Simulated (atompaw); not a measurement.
# Pseudopotential generation for Te: PAW (atompaw), PBE

Do these settings give a usable potential? It is generated, then checked for scattering, ghosts and hardness.

Method: atompaw 4.2.0.5, PBE, scalar-relativistic.

### 1 Starting point

Typed settings, in words:

- element: tellurium (Te, Z = 52)
- type: PAW
- frozen core: [Ar] 3d10
- valence charge: 24
- reference configuration: 4s2 4p6 4d10 5s2 5p4
- partial waves: 4s (bound): rc 1.15 bohr; 5s (bound): rc 1.45 bohr; 4p (bound): rc 1.35 bohr; 5p (bound): rc 1.45 bohr; 4d (bound): rc 1.45 bohr; 4d channel at 2.25 Ry: rc 1.45 bohr
- local potential: vpsmatchnc scheme with l = 3 at 1 Ry, radius 1.10 bohr
- core correction: smooth core density matched at 0.80 bohr
- augmentation charge: besselshape compensation charge, radius 1.15 bohr; PAW radius 1.45 bohr; waves and projectors: custom polynom vanderbiltortho

The outer shells as boxes (Hund's rule for the drawing; the calculation is spin-unpolarised):

```
[Ar] core
3d [↑↓][↑↓][↑↓][↑↓][↑↓]
4s [↑↓]
4p [↑↓][↑↓][↑↓]
4d [↑↓][↑↓][↑↓][↑↓][↑↓]
5s [↑↓]
5p [↑↓][↑ ][↑ ]
```

An earlier all-electron run gives the scale for the radii.

All-electron outer shells of the reference configuration (PBE, scalar-relativistic, ld1.x):

```json
{"shell": "3p", "level (eV)": "-803.91", "outermost node (bohr)": "0.13", "outermost maximum (bohr)": "0.29"}
{"shell": "3d", "level (eV)": "-560.05", "outermost node (bohr)": "–", "outermost maximum (bohr)": "0.24"}
{"shell": "4s", "level (eV)": "-164.39", "outermost node (bohr)": "0.38", "outermost maximum (bohr)": "0.70"}
{"shell": "4p", "level (eV)": "-114.41", "outermost node (bohr)": "0.38", "outermost maximum (bohr)": "0.74"}
{"shell": "4d", "level (eV)": "-41.65", "outermost node (bohr)": "0.36", "outermost maximum (bohr)": "0.81"}
{"shell": "5s", "level (eV)": "-15.11", "outermost node (bohr)": "0.91", "outermost maximum (bohr)": "1.80"}
{"shell": "5p", "level (eV)": "-5.95", "outermost node (bohr)": "1.00", "outermost maximum (bohr)": "2.17"}
```

### 2 The generation run

Te.input reads:

```
Te 52
GGA-PBE scalarrelativistic loggrid 1500 logderivrange -14 5 476
5 5 4 0 0 0
5 1 4
0 0 0
c
c
c
v
v
c
c
v
v
c
v
2
1.45 1.15 1.10 0.80
n
n
y
2.25
n
custom polynom vanderbiltortho besselshape
3 1 vpsmatchnc
1.15
1.45
1.35
1.45
1.45
1.45
PWSCFOUT
UPFDX 0.0125d0 UPFXMIN -7.d0 UPFZMESH 52.d0
END
```

Command:

```console
$ atompaw < Te.input > Te.log
```

The output, the file Te (summary file):

```text
 Completed calculations for Te (AE)

 Exchange-correlation type: GGA, Perdew-Burke-Ernzerhof

 Radial integration grid is logarithmic 
 r0 =   1.6774151E-04 h =   8.7225585E-03   n =      1500 rmax =   8.0000000E+01

 Scalar relativistic calculation

 AEatom converged in  34 iterations
   nz     =  52.00
   delta  =       2.781728838986E-15

 All Electron Orbital energies:         
  n  l      occupancy      energy
  1  0      2.0000000E+00 -2.3247109E+03
  2  0      2.0000000E+00 -3.5649339E+02
  3  0      2.0000000E+00 -7.0943618E+01
  4  0      2.0000000E+00 -1.2082281E+01
  5  0      2.0000000E+00 -1.1104622E+00
  2  1      6.0000000E+00 -3.2001236E+02
  3  1      6.0000000E+00 -5.9086363E+01
  4  1      6.0000000E+00 -8.4089131E+00
  5  1      4.0000000E+00 -4.3755969E-01
  3  2      1.0000000E+01 -4.1163048E+01
  4  2      1.0000000E+01 -3.0614359E+00

 Total energy
   Total                    :   -13588.96329560059894

 ---
 Completed calculations for Te (SC)

 Exchange-correlation type: GGA, Perdew-Burke-Ernzerhof

 Radial integration grid is logarithmic 
 r0 =   1.6774151E-04 h =   8.7225585E-03   n =      1500 rmax =   8.0000000E+01

 Scalar relativistic calculation

 SCatom converged in   5 iterations
   nz     =  52.00
   delta  =       1.190402188350E-17

 Valence Electron Orbital energies:         
  n  l      occupancy      energy
   4  0      2.0000000E+00 -1.2082281E+01
   5  0      2.0000000E+00 -1.1104622E+00
   4  1      6.0000000E+00 -8.4089131E+00
   5  1      4.0000000E+00 -4.3755969E-01
   4  2      1.0000000E+01 -3.0614359E+00

 Total energy
   Total                    :   -13588.96329554833210
   Valence                  :     -836.06069915573426

 PAW parameters: 
       lmax =            2
         rc =    1.4597416861680121     
        irc =         1041
   rc_shape =    1.1534066857346765     
    rc_vloc =    1.1041774000432660     
    rc_core =   0.80656763279294408     
   Vloc: VPS match (norm-conservation) with l= 3;e=   1.0000E+00
   Projector type: polynomial pseudization + Vanderbilt ortho.
   Bessel compensation charge shape zeroed at   1.1534E+00

 Number of basis functions     6
 No.   n  nodes  l      Energy         Cp coeff         Occ
  1    4    3    0   -0.1208228E+02  0.2349876E+00  0.2000000E+01
  2    5    4    0   -0.1110462E+01  0.3215824E+01  0.2000000E+01
  3    4    2    1   -0.8408913E+01  0.3044424E+00  0.6000000E+01
  4    5    3    1   -0.4375597E+00  0.7464546E+01  0.4000000E+01
  5    4    1    2   -0.3061436E+01  0.3305822E+00  0.1000000E+02
  6  999    2    2    0.2250000E+01  0.2150164E+00  0.0000000E+00

 Eigenvalues of overlap operator (in the basis of projectors):
    1        4.09569852E-01
    2        1.11421933E+00
    3        1.98122983E+00
    4        4.01132094E+01
    5        6.22273210E+02
    6        1.03439452E+03

 Orbital leakage outside PAW augmentation regions
   orb  is_core?  %out_of_sphere
   1 0    T           0.00
   2 0    T           0.00
   3 0    T           0.00
   4 0    F           1.29
   5 0    F          82.77
   2 1    T           0.00
   3 1    T           0.00
   4 1    F           2.87
   5 1    F          92.52
   3 2    T           0.00
   4 2    F          11.01

 Summary of PAW energies
   Total valence energy     :   -836.06069288114975
   Smooth energy            :    175.50402465469207
   One center               :  -1011.56471753584185
   Smooth kinetic           :    119.57627235760624
   Vloc energy              :    -98.33026328281780
   Smooth exch-corr         :    -33.36368357877942
   One-center xc            :   -317.66819227260817
```

Wall time 3.1 s (1 thread of Intel Xeon 6975P-C, shared host).

All-electron and pseudo partial waves u(r) = r·R(r), from the program's wave files:

```
r (bohr)    4d AE   4d PS
   0.056  -0.1261  0.0006
   0.112  -0.4130  0.0050
   0.167  -0.5826  0.0164
   0.223  -0.5639  0.0379
   0.279  -0.3945  0.0717
   0.335  -0.1435  0.1187
   0.390   0.1266  0.1778
   0.446   0.3877  0.2501
   0.502   0.6138  0.3325
   0.558   0.7960  0.4217
   0.613   0.9304  0.5123
   0.669   1.0250  0.6034
   0.725   1.0820  0.6889
   0.781   1.1079  0.7645
   0.837   1.1089  0.8265
   0.892   1.0912  0.8716
   0.948   1.0591  0.8997
   1.004   1.0169  0.9093
   1.060   0.9678  0.9012
   1.115   0.9157  0.8783
   1.171   0.8604  0.8423
   1.227   0.8046  0.7974
   1.283   0.7493  0.7472
   1.338   0.6964  0.6961
   1.394   0.6446  0.6445
   1.450   0.5952  0.5952
```

### 3 Scattering by logarithmic derivatives

Taken from the files of the generation run. The phase is arctan(r·u′/u) with u = r·R, unwrapped, with energies in Ry. A pole is an energy at which the radial function vanishes at the test radius. The pseudo phase is shifted by a multiple of π to meet the all-electron one at the reference energy. Levels narrower than the energy grid can be missing from the poles. The last column is the largest difference on the grid between −1 and +1 Ry.

```tsv
channel	radius (bohr)	reference (Ry)	poles AE	poles PS	window around the reference with phases within 0.05 rad (Ry)	largest difference near zero (rad)
s	1.46	-1.11	-11.61	-11.61	the whole range	0.003
p	1.46	-0.44	-7.64	-7.64	below 2.4	0.002
d	1.46	-3.06	-1.53	-1.53	the whole range	0.000
```

Phases (rad) along the scan:

```
E (Ry)    s AE    s PS    d AE    d PS
-14.00   1.252   1.252   1.371   1.371
-13.04   1.036   1.037   1.361   1.361
-12.08  -1.343  -1.343   1.351   1.350
-11.12  -1.652  -1.653   1.337   1.337
-10.16  -1.721  -1.721   1.321   1.321
 -9.20  -1.759  -1.759   1.300   1.300
 -8.24  -1.788  -1.788   1.273   1.272
 -7.28  -1.816  -1.817   1.232   1.232
 -6.32  -1.846  -1.847   1.167   1.167
 -5.36  -1.881  -1.881   1.035   1.035
 -4.40  -1.924  -1.925   0.632   0.632
 -3.44  -1.981  -1.982  -0.761  -0.761
 -2.48  -2.062  -2.062  -1.393  -1.393
 -1.52  -2.184  -2.184  -1.571  -1.572
 -0.56  -2.388  -2.388  -1.660  -1.660
  0.40  -2.752  -2.753  -1.722  -1.722
  1.36  -3.313  -3.318  -1.774  -1.774
  2.32  -3.836  -3.845  -1.828  -1.828
  3.28  -4.152  -4.161  -1.891  -1.891
  4.24  -4.330  -4.340  -1.975  -1.975
```

### 4 Cutoff and ghost test in a Bessel basis

A separate test, outside the generator: the pseudo-atom's Hamiltonian at the reference potential is diagonalised in spherical Bessel functions j_l(qr) that vanish at 20 bohr, with q² up to the cutoff.

All-electron valence levels (Ry): 4s -12.0823, 5s -1.1105, 4p -8.4089, 5p -0.4376, 4d -3.0614. The lowest levels of each channel (Ry) by cutoff; the last column sums, over occupied levels, occupation times the distance from the level at 400 Ry. A positive value at high cutoff is not a bound level.

```
cutoff (Ry)      s #1      s #2     s #3     p #1     p #2     d #1    f #1  Σ f·Δε (mRy)
          8   -8.6687   -0.7014  -0.0105  -2.7342  -0.0626  -0.0925  0.1126       72882.8
         12  -10.5189   -0.9467  -0.0261  -4.4294  -0.1691  -0.4412  0.1126       54607.6
         21  -11.9050   -1.1013  -0.0364  -7.5411  -0.3868  -1.9990  0.1126       16407.5
         30  -12.0640   -1.1098  -0.0371  -8.3340  -0.4345  -2.8479  0.1126        2635.4
         45  -12.0817   -1.1101  -0.0371  -8.4050  -0.4370  -3.0558  0.1126          84.1
         55  -12.0818   -1.1104  -0.0371  -8.4056  -0.4372  -3.0568  0.1126          69.0
         80  -12.0822   -4.0232  -1.1104  -8.4087  -0.4375  -3.0609  0.1126           7.0
        100  -12.0823  -10.8431  -1.1104  -8.4088  -0.4375  -3.0612  0.1126           3.4
        140  -18.2436  -12.0823  -1.1105  -8.4089  -0.4375  -3.0614  0.1126           0.4
        180  -21.2241  -12.0823  -1.1105  -8.4089  -0.4375  -3.0614  0.1126           0.1
        400  -23.0192  -12.0823  -1.1105  -8.4089  -0.4375  -3.0614  0.1126           0.0
```

The sum stays within 10 mRy from 80 Ry and within 1 mRy from 140 Ry. The sum leaves out empty levels, which can need more. Ghost test: ghost state, bound below the all-electron valence or empty levels of the same l: s at -313.2 eV.

### 5 Outcome

| quantity | value |
| --- | --- |
| cutoffs for 10 and 1 mRy, occupied levels | 80 Ry and 140 Ry |
| bound ghosts | s at -313.19 eV |
| largest phase difference near zero energy, channels read | 0.003 rad |
| lowest eigenvalue of the overlap (Bessel basis) | 0.629 (s) |
| share of valence orbitals outside the PAW sphere | 4s 1 %, 5s 83 %, 4p 3 %, 5p 93 %, 4d 11 % |
| UPF file | written |

**Reading.** A bound ghost (s) makes it unfit for use: electrons can fall into a state that the atom doesn't have. It counts as hard, with 80 Ry needed at the looser tolerance. Near zero energy the phases of the channels with partial waves agree within 0.003 rad.
